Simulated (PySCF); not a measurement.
# C2H5B2N: NMR shifts at several levels of theory

How much do the NMR shifts of C2H5B2N (`C#CBBN`) depend on the level of theory, and what does each level cost?

The runs use PySCF 2.14.0, with density-fitted response routines of our own; the level of theory stands in each step. All values are computed, except where a source is named. Atoms count from 0, in the outputs and in this text.

### Step 1. The molecule as given

10 atoms, charge 0, multiplicity 1; geometry from: PBE0-D3(BJ)/def2-SVP.

Bonds of the start (Å): C0–C1 1.22, C1–B2 1.51, B2–B3 1.69, B3–N4 1.39, C0–H5 1.08, B2–H6 1.21, B3–H7 1.22, N4–H8 1.01, N4–H9 1.01.

### Step 2. Shielding tensors: PBE0/pcSseg-2

The job: settings as JSON, then the geometry in Å.

```
{"job": {"kind": "nmr", "xc": "PBE0", "basis": "pcSseg-2", "pop": false}, "charge": 0, "multiplicity": 1}
C      2.745008    -0.303312     0.426170
C      1.712808     0.054481    -0.121887
B      0.415360     0.489761    -0.766309
B     -1.060886    -0.264163    -0.435276
N     -1.931250     0.050231     0.603522
H      3.656588    -0.612769     0.906402
H      0.482465     1.377798    -1.592422
H     -1.404830    -1.157698    -1.190423
H     -2.814216    -0.424022     0.743320
H     -1.751527     0.768478     1.292846
```

Level: GIAO PBE0/pcSseg-2 NMR shielding, non-relativistic, gas phase.

On the command line:

```console
$ OMP_NUM_THREADS=1 python probes_run.py task.json out
```

This one command runs all jobs of the session in turn.

Output:

```text
coarse grid: 8512 points
cycle   1  E = -183.3957225893  dE =  3.483e-01  |g| = 4.445e-01  |ddm| = 2.214e+00
cycle   2  E = -183.3722519619  dE =  2.347e-02  |g| = 5.451e-01  |ddm| = 8.940e-01
cycle   3  E = -183.4396001897  dE = -6.735e-02  |g| = 1.730e-01  |ddm| = 4.561e-01
cycle   4  E = -183.4467867046  dE = -7.187e-03  |g| = 4.519e-02  |ddm| = 1.629e-01
cycle   5  E = -183.4472269851  dE = -4.403e-04  |g| = 1.967e-02  |ddm| = 4.109e-02
cycle   6  E = -183.4473246550  dE = -9.767e-05  |g| = 2.506e-03  |ddm| = 1.497e-02
cycle   7  E = -183.4473263599  dE = -1.705e-06  |g| = 7.016e-04  |ddm| = 3.154e-03
final grid: 82688 points
cycle   8  E = -183.4550455587  dE = -6.056e-05  |g| = 6.223e-03  |ddm| = 3.914e-02
cycle   9  E = -183.4550401042  dE =  5.454e-06  |g| = 8.149e-03  |ddm| = 1.182e-02
cycle  10  E = -183.4550544862  dE = -1.438e-05  |g| = 1.184e-03  |ddm| = 5.334e-03
cycle  11  E = -183.4550547984  dE = -3.122e-07  |g| = 5.756e-04  |ddm| = 1.358e-03
cycle  12  E = -183.4550548734  dE = -7.500e-08  |g| = 2.060e-04  |ddm| = 5.201e-04
cycle  13  E = -183.4550548836  dE = -1.023e-08  |g| = 3.172e-05  |ddm| = 1.772e-04
cycle  14  E = -183.4550548839  dE = -2.796e-10  |g| = 9.940e-06  |ddm| = 3.876e-05
converged SCF energy = -183.4550548839

GIAO shielding tensors (ppm)
atom      isotropic    diamagn.    paramagn.     s11        s22        s33       span
  0 C       24.704     263.932    -239.228     -2.361     26.544     49.930     52.290
  1 C       85.023     263.133    -178.110    -26.876    -19.873    301.817    328.693
  2 B        7.868     195.102    -187.234   -116.055      3.951    135.709    251.764
  3 B       48.186     193.369    -145.184     -5.252     35.332    114.477    119.729
  4 N      148.879     316.900    -168.021     46.114    172.195    228.329    182.215
  5 H       24.689      32.262      -7.573     24.087     24.444     25.535      1.448
  6 H       23.073      27.714      -4.641     16.028     26.090     27.100     11.072
  7 H       25.615      28.897      -3.283     23.002     26.025     27.817      4.814
  8 H       26.913      29.221      -2.308     23.176     23.859     33.703     10.527
  9 H       27.269      32.167      -4.898     23.695     25.377     32.735      9.040
```

Run time: 36 s. Hardware: 1 thread of Arm Neoverse V1, shared host; peak memory 0.89 GiB.

Shifts follow as δ = σ(reference) − σ, with reference shieldings (ppm) from runs at the same level and on the same kind of geometry: ¹H TMS 31.25, ¹³C TMS 184.1, ¹⁵N NH3 261.7, ¹¹B BF3·OEt2 99.1. The references are single molecules in the gas phase, so shifts against H2O, NH3, PH3, H3PO4 or CFCl3 are not on the usual liquid scales and can be off by tens of ppm. Atoms listed in one row are averaged.

| atoms | environment | σ (ppm) | δ (ppm) |
| --- | --- | --- | --- |
| C0 | terminal alkyne carbon | 24.7 | 159.4 |
| C1 | alkyne carbon | 85.0 | 99.1 |
| H6 | hydrogen on a boron bonded to C, B | 23.07 | 8.17 |
| H5 | hydrogen on a terminal alkyne carbon | 24.69 | 6.56 |
| H7 | hydrogen on a boron bonded to B, N | 25.61 | 5.63 |
| H8, H9 | hydrogen on a nitrogen bonded to B | 27.09 | 4.15 |
| B2 | boron bonded to C, B, H | 7.9 | 91.2 |
| B3 | boron bonded to B, N, H | 48.2 | 50.9 |
| N4 | nitrogen bonded to B, 2 H | 148.9 | 112.8 |

### Step 3. Nuclear shieldings: mPW1PW91/pcSseg-2

The job, as its differences from that of step 2:

```diff
@@ -1,2 +1,2 @@
-{"job": {"kind": "nmr", "xc": "PBE0", "basis": "pcSseg-2", "pop": false}, "charge": 0, "multiplicity": 1}
+{"job": {"kind": "nmr", "xc": "mPW1PW91", "basis": "pcSseg-2", "pop": false}, "charge": 0, "multiplicity": 1}
 C      2.745008    -0.303312     0.426170
```

With the program's defaults for keys left out, this is: GIAO mPW1PW91/pcSseg-2 NMR shielding, non-relativistic, gas phase.

Output:

```text
coarse grid: 8512 points
cycle   1  E = -183.5828092980  dE =  3.482e-01  |g| = 4.510e-01  |ddm| = 2.194e+00
cycle   2  E = -183.5591725775  dE =  2.364e-02  |g| = 5.519e-01  |ddm| = 8.954e-01
cycle   3  E = -183.6279068412  dE = -6.873e-02  |g| = 1.712e-01  |ddm| = 4.603e-01
cycle   4  E = -183.6349123750  dE = -7.006e-03  |g| = 4.653e-02  |ddm| = 1.593e-01
cycle   5  E = -183.6353837212  dE = -4.713e-04  |g| = 1.989e-02  |ddm| = 4.245e-02
cycle   6  E = -183.6354838497  dE = -1.001e-04  |g| = 2.528e-03  |ddm| = 1.517e-02
cycle   7  E = -183.6354856006  dE = -1.751e-06  |g| = 7.103e-04  |ddm| = 3.216e-03
final grid: 82688 points
cycle   8  E = -183.6432009558  dE = -5.483e-05  |g| = 4.681e-03  |ddm| = 4.626e-02
cycle   9  E = -183.6431984041  dE =  2.552e-06  |g| = 5.968e-03  |ddm| = 8.769e-03
cycle  10  E = -183.6432060229  dE = -7.619e-06  |g| = 9.015e-04  |ddm| = 3.806e-03
cycle  11  E = -183.6432061891  dE = -1.662e-07  |g| = 4.937e-04  |ddm| = 1.073e-03
cycle  12  E = -183.6432062439  dE = -5.480e-08  |g| = 1.921e-04  |ddm| = 4.365e-04
cycle  13  E = -183.6432062529  dE = -8.952e-09  |g| = 2.614e-05  |ddm| = 1.668e-04
cycle  14  E = -183.6432062530  dE = -1.808e-10  |g| = 8.322e-06  |ddm| = 3.102e-05
converged SCF energy = -183.6432062530

GIAO shielding tensors (ppm)
atom      isotropic    diamagn.    paramagn.     s11        s22        s33       span
  0 C       25.096     264.248    -239.152     -3.027     25.875     52.440     55.468
  1 C       84.823     262.672    -177.849    -27.269    -20.213    301.951    329.220
  2 B        8.928     195.433    -186.505   -113.438      4.899    135.323    248.761
  3 B       48.412     193.697    -145.285     -4.838     35.561    114.514    119.352
  4 N      148.682     316.755    -168.073     46.135    172.379    227.531    181.395
  5 H       24.811      32.256      -7.444     24.247     24.529     25.658      1.412
  6 H       23.204      27.758      -4.554     16.269     26.170     27.173     10.904
  7 H       25.707      28.939      -3.232     23.123     26.119     27.880      4.757
  8 H       26.984      29.248      -2.265     23.238     23.957     33.756     10.518
  9 H       27.342      32.188      -4.846     23.762     25.466     32.798      9.036
```

It took 36 s on 1 thread of Arm Neoverse V1, shared host; peak memory 0.89 GiB.

This run: δ C0 158.4, C1 98.7, B2 90.2, B3 50.7, H6 8.09, H5 6.48 ppm.

### Step 4. Nuclear shieldings: WP04/pcSseg-2

The job, as its differences from that of step 3:

```diff
@@ -1,2 +1,2 @@
-{"job": {"kind": "nmr", "xc": "mPW1PW91", "basis": "pcSseg-2", "pop": false}, "charge": 0, "multiplicity": 1}
+{"job": {"kind": "nmr", "xc": "WP04", "basis": "pcSseg-2", "pop": false}, "charge": 0, "multiplicity": 1}
 C      2.745008    -0.303312     0.426170
```

With the program's defaults for keys left out, this is: GIAO WP04/pcSseg-2 NMR shielding, non-relativistic, gas phase.

Output:

```text
coarse grid: 8512 points
cycle   1  E = -188.2552017005  dE =  2.997e-01  |g| = 7.098e-01  |ddm| = 2.297e+00
cycle   2  E = -188.1316736592  dE =  1.235e-01  |g| = 1.001e+00  |ddm| = 1.260e+00
cycle   3  E = -188.3582635460  dE = -2.266e-01  |g| = 2.477e-01  |ddm| = 6.847e-01
cycle   4  E = -188.3715696819  dE = -1.331e-02  |g| = 9.918e-02  |ddm| = 2.292e-01
cycle   5  E = -188.3738088155  dE = -2.239e-03  |g| = 3.821e-02  |ddm| = 8.571e-02
cycle   6  E = -188.3741966522  dE = -3.878e-04  |g| = 5.617e-03  |ddm| = 2.768e-02
cycle   7  E = -188.3742056707  dE = -9.018e-06  |g| = 1.656e-03  |ddm| = 6.938e-03
final grid: 82688 points
cycle   8  E = -188.3910772801  dE = -9.271e-05  |g| = 7.297e-03  |ddm| = 4.413e-02
cycle   9  E = -188.3910533456  dE =  2.393e-05  |g| = 1.225e-02  |ddm| = 1.483e-02
cycle  10  E = -188.3910869143  dE = -3.357e-05  |g| = 3.453e-03  |ddm| = 8.966e-03
cycle  11  E = -188.3910899156  dE = -3.001e-06  |g| = 9.583e-04  |ddm| = 2.753e-03
cycle  12  E = -188.3910901151  dE = -1.995e-07  |g| = 3.153e-04  |ddm| = 8.317e-04
cycle  13  E = -188.3910901391  dE = -2.402e-08  |g| = 6.390e-05  |ddm| = 2.741e-04
cycle  14  E = -188.3910901402  dE = -1.110e-09  |g| = 1.633e-05  |ddm| = 6.775e-05
cycle  15  E = -188.3910901403  dE = -7.628e-11  |g| = 2.283e-06  |ddm| = 1.636e-05
converged SCF energy = -188.3910901403

GIAO shielding tensors (ppm)
atom      isotropic    diamagn.    paramagn.     s11        s22        s33       span
  0 C       29.111     266.896    -237.785     -9.228     17.871     78.690     87.918
  1 C       78.113     264.832    -186.719    -31.551    -25.072    290.962    322.513
  2 B       11.502     192.381    -180.879    -98.917      7.039    126.385    225.301
  3 B       44.404     192.509    -148.105     -7.552     31.528    109.236    116.788
  4 N      145.752     316.809    -171.057     51.315    172.318    213.623    162.308
  5 H       26.036      31.684      -5.648     25.042     25.434     27.631      2.589
  6 H       24.656      28.364      -3.709     18.831     27.175     27.960      9.128
  7 H       26.753      29.790      -3.038     24.443     27.236     28.579      4.136
  8 H       27.536      29.460      -1.924     23.680     24.830     34.098     10.418
  9 H       27.884      32.211      -4.327     24.161     26.180     33.309      9.148
```

Run time: 38 s. Hardware: 1 thread of Arm Neoverse V1, shared host; peak memory 0.88 GiB.

Key values: δ C0 143.0, C1 94.0, B2 82.7, B3 49.8, H6 6.96, H5 5.58 ppm.

### Step 5. Shielding tensors: B97-2/pcSseg-2

The job, as its differences from that of step 4:

```diff
@@ -1,2 +1,2 @@
-{"job": {"kind": "nmr", "xc": "WP04", "basis": "pcSseg-2", "pop": false}, "charge": 0, "multiplicity": 1}
+{"job": {"kind": "nmr", "xc": "B97-2", "basis": "pcSseg-2", "pop": false}, "charge": 0, "multiplicity": 1}
 C      2.745008    -0.303312     0.426170
```

Method: GIAO B97-2/pcSseg-2 NMR shielding, non-relativistic, gas phase.

Output:

```text
coarse grid: 8512 points
cycle   1  E = -183.5675150486  dE =  3.326e-01  |g| = 4.604e-01  |ddm| = 2.225e+00
cycle   2  E = -183.5362393882  dE =  3.128e-02  |g| = 5.837e-01  |ddm| = 9.234e-01
cycle   3  E = -183.6136475545  dE = -7.741e-02  |g| = 1.832e-01  |ddm| = 4.846e-01
cycle   4  E = -183.6218157036  dE = -8.168e-03  |g| = 4.875e-02  |ddm| = 1.693e-01
cycle   5  E = -183.6223406703  dE = -5.250e-04  |g| = 2.088e-02  |ddm| = 4.491e-02
cycle   6  E = -183.6224527552  dE = -1.121e-04  |g| = 2.826e-03  |ddm| = 1.614e-02
cycle   7  E = -183.6224549814  dE = -2.226e-06  |g| = 7.889e-04  |ddm| = 3.616e-03
final grid: 82688 points
cycle   8  E = -183.6274863911  dE = -7.236e-05  |g| = 2.438e-03  |ddm| = 9.217e-02
cycle   9  E = -183.6274871007  dE = -7.096e-07  |g| = 1.762e-03  |ddm| = 5.853e-03
cycle  10  E = -183.6274880806  dE = -9.798e-07  |g| = 2.589e-04  |ddm| = 2.564e-03
cycle  11  E = -183.6274880929  dE = -1.236e-08  |g| = 1.447e-04  |ddm| = 3.222e-04
cycle  12  E = -183.6274880963  dE = -3.338e-09  |g| = 9.139e-05  |ddm| = 1.604e-04
cycle  13  E = -183.6274880984  dE = -2.139e-09  |g| = 1.905e-05  |ddm| = 6.647e-05
cycle  14  E = -183.6274880985  dE = -8.680e-11  |g| = 4.719e-06  |ddm| = 1.364e-05
converged SCF energy = -183.6274880985

GIAO shielding tensors (ppm)
atom      isotropic    diamagn.    paramagn.     s11        s22        s33       span
  0 C       31.130     264.350    -233.220      1.449     29.704     62.235     60.786
  1 C       86.615     262.851    -176.236    -22.103    -14.969    296.917    319.020
  2 B       14.607     195.644    -181.038   -101.888     10.261    135.448    237.336
  3 B       51.457     193.777    -142.319      0.009     39.325    115.038    115.028
  4 N      151.919     317.039    -165.120     53.527    175.622    226.608    173.081
  5 H       25.031      32.457      -7.426     24.429     24.699     25.965      1.536
  6 H       23.432      27.783      -4.351     16.787     26.240     27.269     10.481
  7 H       25.859      29.023      -3.164     23.396     26.226     27.956      4.560
  8 H       27.106      29.266      -2.161     23.314     24.045     33.957     10.643
  9 H       27.468      32.304      -4.836     23.836     25.562     33.007      9.171
```

Run time: 35 s. Hardware: 1 thread of Arm Neoverse V1, shared host; peak memory 0.88 GiB.

This run: δ C0 152.3, C1 96.8, B2 85.5, B3 48.7, H6 7.93, H5 6.33 ppm.

### Step 6. Shielding tensors: BHandHLYP/pcSseg-2

The job, as its differences from that of step 5:

```diff
@@ -1,2 +1,2 @@
-{"job": {"kind": "nmr", "xc": "B97-2", "basis": "pcSseg-2", "pop": false}, "charge": 0, "multiplicity": 1}
+{"job": {"kind": "nmr", "xc": "BHandHLYP", "basis": "pcSseg-2", "pop": false}, "charge": 0, "multiplicity": 1}
 C      2.745008    -0.303312     0.426170
```

Level: GIAO BHandHLYP/pcSseg-2 NMR shielding, non-relativistic, gas phase.

Output:

```text
coarse grid: 8512 points
cycle   1  E = -183.5376887439  dE =  4.352e-01  |g| = 3.837e-01  |ddm| = 2.204e+00
cycle   2  E = -183.5543383812  dE = -1.665e-02  |g| = 3.295e-01  |ddm| = 7.169e-01
cycle   3  E = -183.5778781650  dE = -2.354e-02  |g| = 9.644e-02  |ddm| = 2.771e-01
cycle   4  E = -183.5797807118  dE = -1.903e-03  |g| = 4.350e-02  |ddm| = 1.109e-01
cycle   5  E = -183.5802410654  dE = -4.604e-04  |g| = 1.117e-02  |ddm| = 4.616e-02
cycle   6  E = -183.5802723157  dE = -3.125e-05  |g| = 1.744e-03  |ddm| = 8.437e-03
cycle   7  E = -183.5802735164  dE = -1.201e-06  |g| = 5.519e-04  |ddm| = 3.048e-03
final grid: 82688 points
cycle   8  E = -183.5894487894  dE = -2.205e-05  |g| = 2.762e-03  |ddm| = 2.427e-02
cycle   9  E = -183.5894487842  dE =  5.247e-09  |g| = 2.857e-03  |ddm| = 4.132e-03
cycle  10  E = -183.5894505194  dE = -1.735e-06  |g| = 3.179e-04  |ddm| = 1.921e-03
cycle  11  E = -183.5894505342  dE = -1.478e-08  |g| = 2.539e-04  |ddm| = 4.558e-04
cycle  12  E = -183.5894505511  dE = -1.689e-08  |g| = 6.267e-05  |ddm| = 2.245e-04
cycle  13  E = -183.5894505524  dE = -1.331e-09  |g| = 1.776e-05  |ddm| = 8.023e-05
cycle  14  E = -183.5894505527  dE = -3.441e-10  |g| = 6.428e-06  |ddm| = 3.468e-05
converged SCF energy = -183.5894505527

GIAO shielding tensors (ppm)
atom      isotropic    diamagn.    paramagn.     s11        s22        s33       span
  0 C       26.831     262.587    -235.757     -3.692     26.150     58.034     61.726
  1 C       93.399     261.302    -167.903    -27.237    -17.283    324.718    351.955
  2 B       14.702     193.982    -179.280   -103.217     10.031    137.291    240.508
  3 B       51.389     191.071    -139.683     -1.735     38.546    117.356    119.090
  4 N      154.842     316.199    -161.357     52.947    180.798    230.781    177.834
  5 H       25.030      32.808      -7.778     24.412     24.650     26.028      1.616
  6 H       23.802      27.838      -4.036     17.437     26.574     27.395      9.958
  7 H       26.131      28.973      -2.842     23.821     26.490     28.082      4.260
  8 H       27.277      29.544      -2.268     23.260     24.210     34.360     11.100
  9 H       27.652      32.315      -4.662     23.800     25.688     33.470      9.670
```

Wall time 34 s (1 thread of Arm Neoverse V1, shared host); peak memory 0.89 GiB.

In short: δ C0 157.4, C1 90.9, B2 88.9, B3 52.2, H6 7.65, H5 6.42 ppm.

### Step 7. Shielding tensors: CAM-B3LYP/pcSseg-2

The job, as its differences from that of step 6:

```diff
@@ -1,2 +1,2 @@
-{"job": {"kind": "nmr", "xc": "BHandHLYP", "basis": "pcSseg-2", "pop": false}, "charge": 0, "multiplicity": 1}
+{"job": {"kind": "nmr", "xc": "CAM-B3LYP", "basis": "pcSseg-2", "pop": false}, "charge": 0, "multiplicity": 1}
 C      2.745008    -0.303312     0.426170
```

Level: GIAO CAM-B3LYP/pcSseg-2 NMR shielding, non-relativistic, gas phase.

Output:

```text
coarse grid: 8512 points
cycle   1  E = -183.5340790888  dE =  4.160e-01  |g| = 4.110e-01  |ddm| = 2.167e+00
cycle   2  E = -183.5439415718  dE = -9.862e-03  |g| = 3.982e-01  |ddm| = 6.849e-01
cycle   3  E = -183.5774329123  dE = -3.349e-02  |g| = 8.918e-02  |ddm| = 2.945e-01
cycle   4  E = -183.5789805382  dE = -1.548e-03  |g| = 4.116e-02  |ddm| = 1.105e-01
cycle   5  E = -183.5793682057  dE = -3.877e-04  |g| = 1.407e-02  |ddm| = 4.261e-02
cycle   6  E = -183.5794155140  dE = -4.731e-05  |g| = 1.901e-03  |ddm| = 1.034e-02
cycle   7  E = -183.5794167101  dE = -1.196e-06  |g| = 5.944e-04  |ddm| = 3.391e-03
final grid: 82688 points
cycle   8  E = -183.5923025195  dE = -3.688e-05  |g| = 3.787e-03  |ddm| = 2.513e-02
cycle   9  E = -183.5923019190  dE =  6.005e-07  |g| = 4.248e-03  |ddm| = 5.300e-03
cycle  10  E = -183.5923055608  dE = -3.642e-06  |g| = 3.986e-04  |ddm| = 2.470e-03
cycle  11  E = -183.5923055831  dE = -2.238e-08  |g| = 2.878e-04  |ddm| = 5.870e-04
cycle  12  E = -183.5923056022  dE = -1.909e-08  |g| = 8.795e-05  |ddm| = 2.679e-04
cycle  13  E = -183.5923056042  dE = -1.960e-09  |g| = 1.796e-05  |ddm| = 9.763e-05
cycle  14  E = -183.5923056044  dE = -2.001e-10  |g| = 5.918e-06  |ddm| = 3.034e-05
converged SCF energy = -183.5923056044

GIAO shielding tensors (ppm)
atom      isotropic    diamagn.    paramagn.     s11        s22        s33       span
  0 C       23.070     262.802    -239.732     -6.933     23.348     52.795     59.728
  1 C       86.656     260.823    -174.167    -32.543    -23.886    316.396    348.939
  2 B        3.553     192.804    -189.251   -123.203     -1.647    135.509    258.712
  3 B       44.981     190.833    -145.852    -10.789     31.294    114.438    125.227
  4 N      150.536     314.597    -164.061     47.969    174.559    229.080    181.111
  5 H       24.908      32.406      -7.499     24.363     24.585     25.775      1.412
  6 H       23.356      27.956      -4.600     16.324     26.431     27.313     10.989
  7 H       25.825      28.971      -3.146     23.218     26.281     27.977      4.759
  8 H       27.073      29.584      -2.511     23.332     24.001     33.885     10.553
  9 H       27.443      32.047      -4.603     23.855     25.487     32.989      9.134
```

It took 53 s on 1 thread of Arm Neoverse V1, shared host; peak memory 1.1 GiB.

This run: δ C0 159.5, C1 95.9, B2 94.3, B3 52.9, H6 7.98, H5 6.43 ppm.

### Step 8. Shielding tensors: wB97X-D/pcSseg-2

The job, as its differences from that of step 7:

```diff
@@ -1,2 +1,2 @@
-{"job": {"kind": "nmr", "xc": "CAM-B3LYP", "basis": "pcSseg-2", "pop": false}, "charge": 0, "multiplicity": 1}
+{"job": {"kind": "nmr", "xc": "wB97X-D", "basis": "pcSseg-2", "pop": false}, "charge": 0, "multiplicity": 1}
 C      2.745008    -0.303312     0.426170
```

Method: GIAO wB97X-D/pcSseg-2 NMR shielding, non-relativistic, gas phase.

Output:

```text
coarse grid: 8512 points
cycle   1  E = -183.5774507929  dE =  4.459e-01  |g| = 4.014e-01  |ddm| = 2.211e+00
cycle   2  E = -183.5970651749  dE = -1.961e-02  |g| = 3.404e-01  |ddm| = 5.798e-01
cycle   3  E = -183.6208426331  dE = -2.378e-02  |g| = 7.282e-02  |ddm| = 2.440e-01
cycle   4  E = -183.6219200871  dE = -1.077e-03  |g| = 3.654e-02  |ddm| = 9.763e-02
cycle   5  E = -183.6222416149  dE = -3.215e-04  |g| = 1.173e-02  |ddm| = 4.213e-02
cycle   6  E = -183.6222756972  dE = -3.408e-05  |g| = 2.077e-03  |ddm| = 9.889e-03
cycle   7  E = -183.6222774775  dE = -1.780e-06  |g| = 5.808e-04  |ddm| = 4.645e-03
final grid: 82688 points
cycle   8  E = -183.6313020158  dE = -1.558e-04  |g| = 6.621e-03  |ddm| = 8.286e-02
cycle   9  E = -183.6313028948  dE = -8.790e-07  |g| = 6.714e-03  |ddm| = 7.405e-03
cycle  10  E = -183.6313114576  dE = -8.563e-06  |g| = 5.089e-04  |ddm| = 2.960e-03
cycle  11  E = -183.6313115459  dE = -8.835e-08  |g| = 3.228e-04  |ddm| = 1.065e-03
cycle  12  E = -183.6313115733  dE = -2.737e-08  |g| = 1.499e-04  |ddm| = 4.336e-04
cycle  13  E = -183.6313115811  dE = -7.753e-09  |g| = 3.308e-05  |ddm| = 1.773e-04
cycle  14  E = -183.6313115824  dE = -1.306e-09  |g| = 1.011e-05  |ddm| = 9.020e-05
cycle  15  E = -183.6313115825  dE = -1.015e-10  |g| = 4.457e-06  |ddm| = 2.060e-05
converged SCF energy = -183.6313115825

GIAO shielding tensors (ppm)
atom      isotropic    diamagn.    paramagn.     s11        s22        s33       span
  0 C       27.687     263.583    -235.896     -4.460     24.579     62.942     67.402
  1 C       89.429     261.813    -172.384    -27.004    -18.129    313.420    340.424
  2 B       13.127     195.224    -182.097   -105.822      8.039    137.165    242.987
  3 B       50.197     193.035    -142.838     -3.280     36.655    117.216    120.496
  4 N      152.240     316.189    -163.949     51.226    175.215    230.279    179.053
  5 H       25.063      32.567      -7.504     24.405     24.673     26.112      1.708
  6 H       23.497      27.708      -4.211     16.802     26.375     27.313     10.511
  7 H       25.851      28.909      -3.058     23.372     26.241     27.939      4.567
  8 H       27.123      29.350      -2.227     23.345     24.050     33.974     10.629
  9 H       27.468      32.110      -4.642     23.820     25.534     33.050      9.230
```

It took 49 s on 1 thread of Arm Neoverse V1, shared host; peak memory 0.93 GiB.

In short: δ C0 156.7, C1 95.0, B2 86.8, B3 49.8, H6 7.86, H5 6.29 ppm.

[end of part 1 of 2]
